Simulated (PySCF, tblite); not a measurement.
# CH₈F₂GeSi₂: geometry, infrared bands and NMR shifts

Aim: predict the infrared bands and NMR shifts of CH₈F₂GeSi₂ (`FC[SiH2][Ge@H]([F])[SiH3]`).

Programs: tblite 0.8.0 and PySCF 2.14.0, with density-fitted response routines of our own. Each step states its level of theory. These are calculated values for one molecule in the gas phase, unless marked as measured. Atoms are numbered from 0 throughout.

## 1. The molecule as given

14 atoms, charge 0, multiplicity 1; geometry from: force field or distance geometry start.

Bonds of the start (Å): F0–C1 1.38, C1–Si2 1.88, Si2–Ge3 2.30, Ge3–F4 1.72, Ge3–Si5 2.33, C1–H6 1.12, C1–H7 1.11, Si2–H8 1.47, Si2–H9 1.47, Ge3–H10 1.56, Si5–H11 1.49, Si5–H12 1.46, Si5–H13 1.47.

## 2. Relaxing the molecule with GFN2-xTB

The job: settings as JSON, then the geometry in Å.

```
{"job": {"kind": "relax", "xc": "GFN2-xTB", "basis": "xTB"}, "charge": 0, "multiplicity": 1}
F     -2.183500     0.156900    -1.867000
C     -2.118300    -0.638200    -0.746200
Si    -1.191600     0.188100     0.665400
Ge     0.774800     1.164500    -0.007900
F      0.706600     1.866200    -1.582000
Si     2.407800    -0.482000     0.169500
H     -3.142700    -0.836700    -0.348600
H     -1.603500    -1.606000    -0.946000
H     -2.072800     1.162200     1.318100
H     -0.885300    -0.858700     1.658000
H      1.204200     2.292700     0.977400
H      2.300200    -1.013200     1.553000
H      2.070900    -1.506900    -0.807100
H      3.732500     0.110600    -0.058800
```

The run is started by

```console
$ OMP_NUM_THREADS=1 python probes_run.py task.json out
```

This one command runs all jobs of the session in turn.

Output:

```text
step      E/eV     max force
  0    -574.27227    1.139
  1    -574.35155    0.693
  2    -574.43256    0.648
  3    -574.46789    0.599
  4    -574.50888    0.467
  5    -574.53387    0.485
  6    -574.56664    0.466
  7    -574.58493    0.340
  8    -574.59894    0.355
  9    -574.61170    0.295
 10    -574.62089    0.261
 11    -574.62645    0.183
 12    -574.63030    0.168
 13    -574.63379    0.175
 14    -574.63749    0.162
 15    -574.64061    0.154
 16    -574.64277    0.137
 17    -574.64482    0.125
 18    -574.64759    0.185
 19    -574.65099    0.211
 20    -574.65424    0.195
 21    -574.65686    0.164
 22    -574.65931    0.194
 23    -574.66245    0.209
 24    -574.66695    0.251
 25    -574.67246    0.310
 26    -574.67788    0.264
 27    -574.68213    0.151
 28    -574.68546    0.138
 29    -574.68870    0.184
 30    -574.69226    0.236
 31    -574.69631    0.217
 32    -574.70126    0.233
 33    -574.70644    0.199
 34    -574.70994    0.116
 35    -574.71140    0.084
 36    -574.71211    0.065
 37    -574.71296    0.098
 38    -574.71417    0.126
 39    -574.71553    0.117
 40    -574.71647    0.067
 41    -574.71690    0.054
 42    -574.71716    0.050
 43    -574.71749    0.060
 44    -574.71793    0.066
 45    -574.71844    0.060
 46    -574.71889    0.057
 47    -574.71929    0.062
 48    -574.71972    0.070
 49    -574.72027    0.072
 50    -574.72085    0.055
 51    -574.72131    0.049
 52    -574.72173    0.052
 53    -574.72227    0.059
 54    -574.72304    0.075
 55    -574.72397    0.089
 56    -574.72474    0.075
 57    -574.72522    0.055
 58    -574.72561    0.056
 59    -574.72614    0.077
 60    -574.72695    0.099
 61    -574.72792    0.103
 62    -574.72870    0.070
 63    -574.72932    0.051
 64    -574.72985    0.071
 65    -574.73033    0.068
 66    -574.73081    0.067
 67    -574.73130    0.065
 68    -574.73192    0.071
 69    -574.73284    0.091
 70    -574.73399    0.094
 71    -574.73481    0.059
 72    -574.73519    0.039
 73    -574.73537    0.047
 74    -574.73561    0.043
 75    -574.73582    0.046
 76    -574.73612    0.054
 77    -574.73642    0.053
 78    -574.73700    0.042
 79    -574.73760    0.032
 80    -574.73819    0.039
 81    -574.73858    0.039
 82    -574.73884    0.041
 83    -574.73918    0.042
 84    -574.73976    0.051
 85    -574.74075    0.079
 86    -574.74216    0.118
 87    -574.74364    0.146
 88    -574.74326    0.131
 89    -574.74574    0.150
 90    -574.74626    0.041
 91    -574.74669    0.046
 92    -574.74757    0.084
 93    -574.74818    0.069
 94    -574.74926    0.097
 95    -574.74965    0.163
 96    -574.75252    0.162
 97    -574.75462    0.153
 98    -574.75365    0.419
 99    -574.76070    0.137
100    -574.76439    0.102
101    -574.76750    0.416
102    -574.77410    0.093
103    -574.77852    0.109
104    -574.78808    0.451
105    -574.79723    0.344
106    -574.81176    0.454
107    -574.83062    0.326
108    -574.83423    0.447
109    -574.84274    0.193
110    -574.84729    0.173
111    -574.85249    0.140
112    -574.85654    0.129
113    -574.86073    0.150
114    -574.86389    0.149
115    -574.86708    0.125
116    -574.87152    0.103
117    -574.87508    0.119
118    -574.87718    0.139
119    -574.87838    0.102
120    -574.87910    0.093
121    -574.87970    0.067
122    -574.88017    0.066
123    -574.88063    0.077
124    -574.88120    0.079
125    -574.88187    0.089
126    -574.88259    0.090
127    -574.88326    0.064
128    -574.88383    0.060
129    -574.88433    0.054
130    -574.88479    0.064
131    -574.88522    0.060
132    -574.88569    0.067
133    -574.88619    0.050
134    -574.88664    0.052
135    -574.88712    0.052
136    -574.88782    0.064
137    -574.88900    0.078
138    -574.89061    0.079
139    -574.89219    0.071
140    -574.89339    0.087
141    -574.89323    0.144
142    -574.89438    0.106
143    -574.89516    0.087
144    -574.89617    0.068
145    -574.89741    0.123
146    -574.89857    0.074
147    -574.89956    0.082
148    -574.90049    0.133
149    -574.90139    0.046
150    -574.90203    0.053
151    -574.90291    0.100
152    -574.90363    0.081
153    -574.90459    0.087
154    -574.90573    0.081
155    -574.90684    0.053
156    -574.90800    0.064
157    -574.90844    0.036
158    -574.90867    0.053
159    -574.90886    0.039
160    -574.90912    0.041
161    -574.90939    0.043
162    -574.90981    0.048
163    -574.91019    0.055
164    -574.91016    0.123
165    -574.91066    0.048
166    -574.91085    0.034
167    -574.91118    0.039
168    -574.91176    0.083
169    -574.91225    0.044
170    -574.91281    0.055
171    -574.91321    0.063
172    -574.91349    0.045
173    -574.91371    0.050
174    -574.91401    0.045
175    -574.91411    0.031
176    -574.91424    0.026
177    -574.91434    0.021
178    -574.91440    0.016
179    -574.91446    0.021
180    -574.91455    0.029
181    -574.91463    0.030
182    -574.91472    0.022
183    -574.91478    0.021
184    -574.91484    0.021
185    -574.91488    0.017
186    -574.91492    0.010
187    -574.91493    0.008
```

Step by step: (not every step is listed)

```tsv
step	energy from step 0 (eV)	largest force (eV/Å)
0	0.0000	1.1395
1	-0.0793	0.6930
2	-0.1603	0.6480
3	-0.1956	0.5987
4	-0.2366	0.4669
5	-0.2616	0.4847
6	-0.2944	0.4660
7	-0.3127	0.3399
8	-0.3267	0.3553
25	-0.4002	0.3104
42	-0.4449	0.0503
59	-0.4539	0.0770
76	-0.4638	0.0538
93	-0.4759	0.0692
110	-0.5750	0.1732
127	-0.6110	0.0639
144	-0.6239	0.0679
161	-0.6371	0.0433
178	-0.6421	0.0165
182	-0.6424	0.0223
183	-0.6425	0.0211
184	-0.6426	0.0209
185	-0.6426	0.0167
186	-0.6427	0.0102
187	-0.6427	0.0078
```

Distances of close pairs at the start and the end, largest changes first:

```tsv
bond	before (Å)	after (Å)	change (Å)
Ge3–F4	1.725	1.810	+0.085
Si2–Ge3	2.296	2.378	+0.082
Ge3–Si5	2.326	2.378	+0.052
C1–Si2	1.880	1.927	+0.048
C1–H6	1.117	1.090	-0.027
C1–H7	1.114	1.090	-0.024
Si5–H11	1.486	1.464	-0.022
F0–C1	1.376	1.394	+0.018
```

The next job starts from the end point, and lists it.

## 3. Harmonic vibrations with GFN2-xTB

The job: settings as JSON, then the geometry in Å.

```
{"job": {"kind": "ir", "xc": "GFN2-xTB", "basis": "xTB"}, "charge": 0, "multiplicity": 1}
F     -0.791425    -1.682418    -0.376540
C     -1.998543    -1.017102    -0.169146
Si    -1.584742     0.807379     0.294757
Ge     0.749862     0.610055     0.701490
F      1.189746     2.332717     1.038935
Si     2.483432    -0.192840    -0.714796
H     -2.569124    -1.124213    -1.091556
H     -2.510926    -1.563109     0.623586
H     -1.936571     1.644910    -0.859552
H     -2.470029     1.175027     1.406407
H      0.932948     0.111827     2.157284
H      3.126743    -1.344865    -0.081356
H      1.898501    -0.608271    -1.990917
H      3.479449     0.850431    -0.960762
```

Output:

```text
mode    cm-1     km/mol
  1     -19.8      0.79
  2      16.3      6.20
  3      39.2      1.22
  4      60.4      0.98
  5      85.3      4.72
  6     121.0      9.89
  7     139.0      9.49
  8     278.3      9.16
  9     328.7      3.18
 10     353.2     15.14
 11     381.8      6.44
 12     424.4    116.88
 13     443.5     35.76
 14     460.4     20.36
 15     532.0     11.27
 16     585.7    793.15
 17     629.8    131.77
 18     649.1     13.13
 19     702.5    123.95
 20     735.0     37.50
 21     760.4    346.51
 22     770.4    266.93
 23     775.4    230.46
 24     782.3    136.44
 25     988.4     35.46
 26    1190.3      9.42
 27    1258.7      4.30
 28    1446.3      2.34
 29    1649.4    630.83
 30    2211.6    260.38
 31    2218.6    261.98
 32    2250.8    106.69
 33    2259.1    400.26
 34    2264.1    322.62
 35    2978.6     20.90
 36    2984.8     17.79
```

Which atoms move in the most intense modes:

```tsv
cm⁻¹	km/mol	atoms
586	793.1	H10 55 %, H9 26 %
760	346.5	H11 35 %, H13 29 %, H12 21 %
770	266.9	H12 44 %, H11 27 %, H13 21 %
1649	630.8	H10 99 %
2212	260.4	H8 96 %
2219	262.0	H9 96 %
2259	400.3	H12 55 %, H11 39 %
2264	322.6	H13 83 %, H11 11 %
```

## 4. Nuclear shieldings: PBE0/pcSseg-1

The job, as its differences from that of step 3:

```diff
@@ -1,2 +1,2 @@
-{"job": {"kind": "ir", "xc": "GFN2-xTB", "basis": "xTB"}, "charge": 0, "multiplicity": 1}
+{"job": {"kind": "nmr", "xc": "PBE0", "basis": "pcSseg-1"}, "charge": 0, "multiplicity": 1}
 F     -0.791425    -1.682418    -0.376540
```

With the program's defaults for keys left out, this is: GIAO PBE0/pcSseg-1 NMR shielding, non-relativistic, gas phase.

Output:

```text
coarse grid: 55800 points
cycle   1  E = -2897.4663008942  dE = -5.412e-01  |g| = 1.123e+00  |ddm| = 3.355e+00
cycle   2  E = -2897.2061589246  dE =  2.601e-01  |g| = 1.687e+00  |ddm| = 1.642e+00
cycle   3  E = -2897.5879469207  dE = -3.818e-01  |g| = 2.709e-01  |ddm| = 1.199e+00
cycle   4  E = -2897.5983103565  dE = -1.036e-02  |g| = 7.622e-02  |ddm| = 1.921e-01
cycle   5  E = -2897.5989359739  dE = -6.256e-04  |g| = 1.653e-02  |ddm| = 5.096e-02
cycle   6  E = -2897.5989712663  dE = -3.529e-05  |g| = 5.996e-03  |ddm| = 1.165e-02
cycle   7  E = -2897.5989760081  dE = -4.742e-06  |g| = 8.582e-04  |ddm| = 4.043e-03
final grid: 114288 points
cycle   8  E = -2897.5989253131  dE =  1.150e-09  |g| = 1.145e-03  |ddm| = 2.258e-03
cycle   9  E = -2897.5989251214  dE =  1.916e-07  |g| = 1.639e-03  |ddm| = 2.063e-03
cycle  10  E = -2897.5989255326  dE = -4.111e-07  |g| = 1.329e-04  |ddm| = 1.066e-03
cycle  11  E = -2897.5989255360  dE = -3.397e-09  |g| = 3.182e-05  |ddm| = 1.362e-04
cycle  12  E = -2897.5989255360  dE = -9.322e-11  |g| = 5.026e-06  |ddm| = 2.243e-05
converged SCF energy = -2897.5989255360

GIAO shielding tensors (ppm)
atom      isotropic    diamagn.    paramagn.     s11        s22        s33       span
  0 F      442.570     478.671     -36.101    392.043    434.009    501.658    109.615
  1 C      108.290     246.021    -137.731     51.898     83.574    189.399    137.501
  2 Si     398.310     879.933    -481.622    352.766    389.341    452.823    100.057
  3 Ge    1289.886    2758.275   -1468.389   1028.857   1194.636   1646.165    617.308
  4 F      452.081     475.934     -23.854    375.076    468.616    512.550    137.474
  5 Si     444.751     879.577    -434.826    416.253    450.478    467.522     51.269
  6 H       26.546      28.411      -1.865     22.032     25.866     31.740      9.707
  7 H       26.704      28.486      -1.782     21.870     26.131     32.111     10.241
  8 H       27.080      28.756      -1.676     24.180     24.830     32.230      8.050
  9 H       27.114      28.407      -1.294     23.992     24.721     32.628      8.636
 10 H       25.005      29.390      -4.385     19.267     21.471     34.278     15.011
 11 H       27.895      28.199      -0.304     24.311     25.681     33.692      9.381
 12 H       27.925      28.654      -0.729     23.838     26.832     33.104      9.266
 13 H       27.729      27.911      -0.181     24.040     25.606     33.542      9.501
```

Run time: 63 s. Hardware: 1 thread of Arm Neoverse N1, shared host; peak memory 0.76 GiB.

Shifts follow as δ = σ(reference) − σ, with reference shieldings (ppm) from runs at the same level and on the same kind of geometry: 1H TMS 31.72, 13C TMS 186.9, 29Si TMS 349.2, 19F CFCl3 170.9, 73Ge GeMe4 1331. The references are single molecules in the gas phase, so shifts against H2O, NH3, PH3, H3PO4 or CFCl3 are not on the usual liquid scales and can be off by tens of ppm. Atoms listed in one row are averaged.

```tsv
atoms	environment	σ (ppm)	δ (ppm)
C1	sp3 CH2 bonded to F and Si	108.3	78.6
H10	hydrogen on a germanium bonded to F, 2 Si	25.01	6.71
H6	hydrogen on an sp3 CH2 bonded to F and Si	26.55	5.17
H7	hydrogen on an sp3 CH2 bonded to F and Si	26.70	5.01
H8	hydrogen on a silicon bonded to C, Ge	27.08	4.64
H9	hydrogen on a silicon bonded to C, Ge	27.11	4.60
H11, H12, H13	hydrogen on a silicon bonded to Ge	27.85	3.87
F0	fluorine on an sp3 carbon	442.6	-271.6
F4	fluorine bonded to Ge	452.1	-281.1
Si2	silicon bonded to C, Ge, 2 H	398.3	-49.2
Si5	silicon bonded to Ge, 3 H	444.8	-95.6
Ge3	germanium bonded to F, 2 Si, H	1290	41
```

The run also stored atomic charges by several schemes (e):

```tsv
atoms	Mulliken	IAO	Hirshfeld	ESP fit
F0	-0.35	-0.33	-0.11	-0.22
C1	-0.14	-0.24	-0.07	-0.14
Si2	0.50	0.47	0.26	0.33
Ge3	0.09	0.54	0.27	0.32
F4	-0.52	-0.56	-0.29	-0.37
Si5	0.41	0.34	0.24	0.28
```

Mayer bond orders: F0–C1 0.82, C1–Si2 0.88, Si2–Ge3 0.87, Ge3–F4 0.74, Ge3–Si5 0.85.

The fields below are evaluated on a grid from the run's orbitals.

Frontier orbitals at PBE0/pcSseg-1, with the share of their density that lies nearest to each atom:

```tsv
orbital	energy (eV)	lies on
HOMO	-8.13	Ge3 22 %; Si2 21 %; F4 15 %
LUMO	-1.18	Ge3 25 %; Si2 14 %; Si5 9 %
```

ELF in a plane through or near 4 of the atoms.

Ten even steps from '0' (0.00) to '9' (1.00):
```
0000000000000000000000000000
0000000000000000000000000000
0000000000000000000000000000
0000000002454200000000000000
0000000015888500013551000000
0000000026848400148996100000
0000000003675114369998300000
0000686100111288123986200000
0004999734511287471442000000
0006999836953576112410000000
0003898282574211499510000000
0000242151430001156751000000
0000012247820045259995000000
0000001479920156428997000000
0000000146610023202872000000
0000000001100000000100000000
0000000000000000000000000000
0000000000000000000000000000
0000000000000000000000000000
0000000000000000000000000000
```
The map spans 12.4 Å across and 10.3 Å up, centred on the molecule. Atoms in the plane (x, y in Å): Si2 (1.6, 0.8), F4 (-1.2, 2.5), Si5 (-2.5, -0.5), H6 (2.5, -1.6).

On the surface of density 0.002 e/bohr³ the electrostatic potential runs from -1.66 V near F4 to 1.34 V near H6.

## 5. Outcome

| quantity | value |
| --- | --- |
| strongest single infrared mode (GFN2-xTB) | 586 cm⁻¹, 793 km/mol |
| zero-point energy (GFN2-xTB) | 48.3 kcal/mol |
| 13C shifts against TMS (PBE0/pcSseg-1) | 78.6 ppm |
| 1H shifts against TMS (PBE0/pcSseg-1, means over atoms taken as alike) | 6.71, 5.17, 5.01, 4.64, 4.60, 3.87 ppm |
| 19F shifts against CFCl3 (PBE0/pcSseg-1) | -271.6, -281.1 ppm |
| 29Si shifts against TMS (PBE0/pcSseg-1) | -49.2, -95.6 ppm |
| 73Ge shifts against GeMe4 (PBE0/pcSseg-1) | 41 ppm |
| surface potential, least and greatest | -1.66 V and 1.34 V |

What this shows: Relaxing lowered the energy by 0.643 eV in 187 steps; the close pair that moved most is Ge3–F4, from 1.725 to 1.810 Å. The lowest mode is slightly imaginary (20i cm⁻¹), a soft motion within the noise of the Hessian, so the minimum is not strictly shown. The strongest single mode, at 586 cm⁻¹, moves mainly H10. Unscaled tight-binding wavenumbers are off by several per cent, some by more. Its intensities can rank the bands wrongly. At PBE0/pcSseg-1: The largest span, 617 ppm, is at Ge3, where the paramagnetic term is -1468 ppm. At PBE0/pcSseg-1, counted by nearest atom on the grid, the HOMO lies on Ge3 22 %; Si2 21 %, the LUMO on Ge3 25 %; Si2 14 %. Spin-orbit coupling is left out, which matters for shieldings and couplings at and beside the heavy atoms.
